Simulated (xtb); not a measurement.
# GeSiH6SO (SMILES [OH][GeH]([SiH3])[SH]): GFN2-xTB, part 2 of 2

xtb 6.7.1 later snapshot.

**3. Energy and one-electron properties at GFN2-xTB (ALPB hexane)**

xcontrol reads:

```
$chrg 0
$spin 0
$end
```

start.xyz reads:

```xyz
10

O     -0.868931     1.820310    -0.760227
Ge    -0.649094     0.432612     0.293418
Si     1.588310    -0.370091     0.161846
S     -2.224602    -1.036199    -0.367827
H     -0.971509     1.670748    -1.697446
H     -1.137180     1.078625     1.597234
H      1.827135    -0.929903    -1.170370
H      1.773986    -1.421227     1.160687
H      2.508783     0.734098     0.410868
H     -1.763798    -2.030273     0.374916
```

The run is started by

```
$ xtb start.xyz --esp --alpb hexane --input xcontrol -P 1 | tee run.log
```

What it wrote:

```text
* xtb version 6.7.1
   ID    Z sym.   atoms
    1    8 O      1
    2   32 Ge     2
    3   14 Si     3
    4   16 S      4
    5    1 H      5-10

           -------------------------------------------------
          |                Calculation Setup                |
           -------------------------------------------------

          program call               : xtb start.xyz --esp --alpb hexane --input xcontrol -P 1
          coordinate file            : start.xyz
          omp threads                :                     1

           -------------------------------------------------
          |                 G F N 2 - x T B                 |
           -------------------------------------------------

      * Hamiltonian:
        H0-scaling (s, p, d)           1.850000    2.230000    2.230000
        zeta-weighting                 0.500000
      * Dispersion:
        s8                             2.700000
        a1                             0.520000
        a2                             5.000000
        s9                             5.000000
      * Repulsion:
        kExp                           1.500000    1.000000
        rExp                           1.000000
      * Coulomb:
        alpha                          2.000000
        third order                    shell-resolved
        anisotropic                    true
        a3                             3.000000
        a5                             4.000000
        cn-shift                       1.200000
        cn-exp                         4.000000
        max-rad                        5.000000

      * Solvation model:               ALPB
        Solvent                        hexane
        Parameter file                 internal GFN2-xTB/ALPB
        Dielectric constant                1.8800E+00
        Reference state                gsolv [1 M gas/solution]
        Free energy shift                  4.8134E-03 Eh       3.0204E+00 kcal/mol
        Temperature                        2.9815E+02 K
        Density                            6.6000E-01 kg/L
        Solvent mass                       8.6180E+01 g/mol
        Interaction kernel             P16
        Born radius scaling (c1)           1.1040E+00
        Born radii integrator          GBOBC
        Born offset                        0.0000E+00 a0       0.0000E+00 AA
        H-bond correction              false
        Ion screening                  false
        Surface tension                    1.0000E-05 Eh       1.5569E+01 dyn/cm
        Grid points                               230 per atom

          ...................................................
          :                      SETUP                      :
          :.................................................:
          :  # basis functions                  40          :
          :  # atomic orbitals                  37          :
          :  # shells                           17          :
          :  # electrons                        26          :
          :  max. iterations                   250          :
          :  Hamiltonian                  GFN2-xTB          :
          :  restarted?                      false          :
          :  GBSA solvation                   true          :
          :  PC potential                    false          :
          :  electronic temp.          300.0000000     K    :
          :  accuracy                    1.0000000          :
          :  -> integral cutoff          0.2500000E+02      :
          :  -> integral neglect         0.1000000E-07      :
          :  -> SCF convergence          0.1000000E-05 Eh   :
          :  -> wf. convergence          0.1000000E-03 e    :
          :  Broyden damping             0.4000000          :
          :  net charge                          0          :
          :  unpaired electrons                  0          :
          ...................................................

 iter      E             dE          RMSdq      gap      omega  full diag
   1    -13.7533887 -0.137534E+02  0.119E+01    4.72       0.0  T
   2    -13.6197351  0.133654E+00  0.109E+01    3.52       1.0  T
   3    -14.1496746 -0.529939E+00  0.359E+00    4.15       1.0  T
   4    -14.1672985 -0.176239E-01  0.171E+00    4.06       1.0  T
   5    -14.1712086 -0.391010E-02  0.735E-01    4.06       1.0  T
   6    -14.1716156 -0.407015E-03  0.492E-01    4.11       1.0  T
   7    -14.1720502 -0.434599E-03  0.172E-01    4.07       1.0  T
   8    -14.1721224 -0.721382E-04  0.821E-02    4.07       1.0  T
   9    -14.1721353 -0.129293E-04  0.107E-02    4.07       3.0  T
  10    -14.1721353 -0.433434E-08  0.610E-03    4.07       5.2  T
  11    -14.1721353 -0.377183E-07  0.254E-03    4.07      12.4  T
  12    -14.1721353 -0.926249E-09  0.551E-04    4.07      57.4  T
  13    -14.1721353 -0.655298E-10  0.192E-04    4.07     165.0  T

   *** convergence criteria satisfied after 13 iterations ***

         #    Occupation            Energy/Eh            Energy/eV
      -------------------------------------------------------------
         1        2.0000           -0.7437369             -20.2381
       ...           ...                  ...                  ...
         7        2.0000           -0.4791891             -13.0394
         8        2.0000           -0.4677727             -12.7287
         9        2.0000           -0.4532420             -12.3333
        10        2.0000           -0.4525754             -12.3152
        11        2.0000           -0.4268823             -11.6161
        12        2.0000           -0.3959432             -10.7742
        13        2.0000           -0.3764812             -10.2446 (HOMO)
        14                         -0.2270464              -6.1782 (LUMO)
        15                         -0.2185896              -5.9481
        16                         -0.2150802              -5.8526
        17                         -0.1677163              -4.5638
        18                         -0.1532199              -4.1693
       ...                                ...                  ...
        37                          1.3275726              36.1251
      -------------------------------------------------------------
                  HL-Gap            0.1494348 Eh            4.0663 eV
             Fermi-level           -0.3017638 Eh           -8.2114 eV

 SCC (total)                   0 d,  0 h,  0 min,  0.008 sec
 SCC setup                      ...        0 min,  0.000 sec (  3.072%)
 Dispersion                     ...        0 min,  0.000 sec (  0.498%)
 classical contributions        ...        0 min,  0.000 sec (  0.135%)
 integral evaluation            ...        0 min,  0.001 sec ( 13.100%)
 iterations                     ...        0 min,  0.004 sec ( 59.560%)
 molecular gradient             ...        0 min,  0.002 sec ( 22.459%)
 printout                       ...        0 min,  0.000 sec (  0.979%)

         :::::::::::::::::::::::::::::::::::::::::::::::::::::
         ::                     SUMMARY                     ::
         :::::::::::::::::::::::::::::::::::::::::::::::::::::
         :: total energy             -14.100478718526 Eh    ::
         :: w/o Gsasa/hb/shift       -14.096451889420 Eh    ::
         :: gradient norm              0.006334723787 Eh/a0 ::
         :: HOMO-LUMO gap              4.066328617950 eV    ::
         ::.................................................::
         :: SCC energy               -14.172120760469 Eh    ::
         :: -> isotropic ES            0.048036935742 Eh    ::
         :: -> anisotropic ES         -0.002398113289 Eh    ::
         :: -> anisotropic XC          0.002862149593 Eh    ::
         :: -> dispersion             -0.006747198245 Eh    ::
         :: -> Gsolv                  -0.010386512866 Eh    ::
         ::    -> Gelec               -0.006359683759 Eh    ::
         ::    -> Gsasa               -0.008840184926 Eh    ::
         ::    -> Ghb                  0.000000000000 Eh    ::
         ::    -> Gshift               0.004813355820 Eh    ::
         :: repulsion energy           0.071642041942 Eh    ::
         :: add. restraining           0.000000000000 Eh    ::
         :: total charge              -0.000000000000 e     ::
         :::::::::::::::::::::::::::::::::::::::::::::::::::::

           -------------------------------------------------
          |                Property Printout                |
           -------------------------------------------------

    * Orbital Energies and Occupations

         #    Occupation            Energy/Eh            Energy/eV
      -------------------------------------------------------------
         1        2.0000           -0.7437369             -20.2381
         2        2.0000           -0.7051770             -19.1888
         3        2.0000           -0.6872731             -18.7017
         4        2.0000           -0.6230413             -16.9538
         5        2.0000           -0.5434656             -14.7885
         6        2.0000           -0.4907599             -13.3543
         7        2.0000           -0.4791891             -13.0394
         8        2.0000           -0.4677727             -12.7287
         9        2.0000           -0.4532420             -12.3333
        10        2.0000           -0.4525754             -12.3152
        11        2.0000           -0.4268823             -11.6161
        12        2.0000           -0.3959432             -10.7742
        13        2.0000           -0.3764812             -10.2446 (HOMO)
        14                         -0.2270464              -6.1782 (LUMO)
        15                         -0.2185896              -5.9481
        16                         -0.2150802              -5.8526
        17                         -0.1677163              -4.5638
        18                         -0.1532199              -4.1693
        19                         -0.1425255              -3.8783
        20                         -0.0991899              -2.6991
        21                         -0.0618044              -1.6818
        22                         -0.0449218              -1.2224
        23                         -0.0092459              -0.2516
        24                         -0.0041081              -0.1118
       ...                                ...                  ...
        37                          1.3275726              36.1251
      -------------------------------------------------------------
                  HL-Gap            0.1494348 Eh            4.0663 eV
             Fermi-level           -0.3017638 Eh           -8.2114 eV

     #   Z          covCN         q      C6AA      α(0)
     1   8          1.586    -0.517    23.297     6.513
     2  32          3.519     0.234   168.885    23.429
     3  14          3.679     0.451    98.506    19.016
     4  16          1.807    -0.400   158.710    21.204
     5   1          0.809     0.313     0.681     1.296
     6   1          0.929    -0.053     4.169     3.193
     7   1          0.918    -0.059     4.321     3.251
     8   1          0.919    -0.074     4.732     3.402
     9   1          0.919    -0.068     4.559     3.340
    10   1          0.923     0.173     1.249     1.747

 Mol. C6AA /au·bohr⁶  :       2543.936874
 Mol. C8AA /au·bohr⁸  :     124622.423993
 Mol. α(0) /au        :         86.391773

Wiberg/Mayer (AO) data.
largest (>0.10) Wiberg bond orders for each atom

 ---------------------------------------------------------------------------
     #   Z sym  total        # sym  WBO       # sym  WBO       # sym  WBO
 ---------------------------------------------------------------------------
     1   8      2.142 --     2      1.153     5      0.875
     2  32      3.689 --     1      1.153     4      0.924     6      0.799
                             3      0.630
     3  14      3.515 --     8      0.889     9      0.885     7      0.878
                             2      0.630     6      0.102
     4  16      2.059 --    10      0.938     2      0.924
     5   1      0.902 --     1      0.875
     6   1      0.997 --     2      0.799     3      0.102
     7   1      0.997 --     3      0.878
     8   1      0.995 --     3      0.889
     9   1      0.995 --     3      0.885
    10   1      0.970 --     4      0.938
 ---------------------------------------------------------------------------

Topologies differ in total number of bonds
Writing topology from bond orders to xtbtopo.mol

molecular dipole:
                 x           y           z       tot (Debye)
 q only:        1.788      -0.692       0.160
   full:        1.568      -0.472       0.157       4.181
molecular quadrupole (traceless):
                xx          xy          yy          xz          yz          zz
 q only:       -3.541      -0.531      -0.981      -1.039      -2.728       4.522
  q+dip:       -6.265      -0.902      -0.999      -1.997      -3.533       7.264
   full:       -5.699      -0.676      -0.878      -1.100      -4.246       6.577

 ESP plotting routine
 writing <xtb_esp.dat> and <xtb_esp_profile.dat>
 generated          317  surface points
 computing CAO density maxtrix ...
 computing primitive pair data ...
 number of prim pairs        6204
         317  points read.
 computing ESP ...
maximum/minimum/av ESP value :    0.079535   -0.064166    0.018617

           -------------------------------------------------
          | TOTAL ENERGY              -14.100478718526 Eh   |
          | GRADIENT NORM               0.006334723787 Eh/α |
          | HOMO-LUMO GAP               4.066328617950 eV   |
           -------------------------------------------------

------------------------------------------------------------------------
------------------------------------------------------------------------
 total:
 * wall-time:     0 d,  0 h,  0 min,  0.877 sec
 *  cpu-time:     0 d,  0 h,  0 min,  0.877 sec
 * ratio c/w:     1.000 speedup
 SCF:
 * wall-time:     0 d,  0 h,  0 min,  0.008 sec
 *  cpu-time:     0 d,  0 h,  0 min,  0.008 sec
 * ratio c/w:     1.000 speedup
```

Standard error:

```text
normal termination of xtb
```

It took 0.89 s on 1 thread of Arm Neoverse V1, shared host.

Atomic charges (e):

```
atom  Mulliken
  O1    -0.517
 Ge2    +0.234
 Si3    +0.451
  S4    -0.400
  H5    +0.313
  H6    -0.053
  H7    -0.059
  H8    -0.074
  H9    -0.068
 H10    +0.173
```

**4. Summary of results**

The summary covers parts 1 to 2.

At GFN2-xTB:

| quantity | value |
| --- | --- |
| gas phase: total energy | -14.09078 Eh |
| gas phase: dipole moment | 3.79 D |
| gas phase: HOMO energy | -10.17 eV |
| gas phase: LUMO energy | -6.23 eV |
| gas phase: HOMO–LUMO gap | 3.94 eV |
| gas phase: dispersion energy | -17.82 kJ/mol |
| gas phase: mean polarisability (D4 model) | 86.6 bohr³ |
| ALPB, hexane: total energy | -14.10048 Eh |
| ALPB, hexane: dipole moment | 4.18 D |
| ALPB, hexane: HOMO energy | -10.24 eV |
| ALPB, hexane: LUMO energy | -6.18 eV |
| ALPB, hexane: HOMO–LUMO gap | 4.07 eV |
| ALPB, hexane: dispersion energy | -17.71 kJ/mol |
| ALPB, hexane: solvent term in the energy | -27.3 kJ/mol |
| ALPB, hexane: mean polarisability (D4 model) | 86.4 bohr³ |
| energy change from gas to solvent at fixed shape | -0.264 eV |

What this shows: The solvent model (ALPB, hexane) lowers the energy by 0.26 eV (−6.1 kcal/mol) at the same shape. Mulliken charges (ALPB, hexane) run from -0.52 on O1 to +0.45 on Si3.
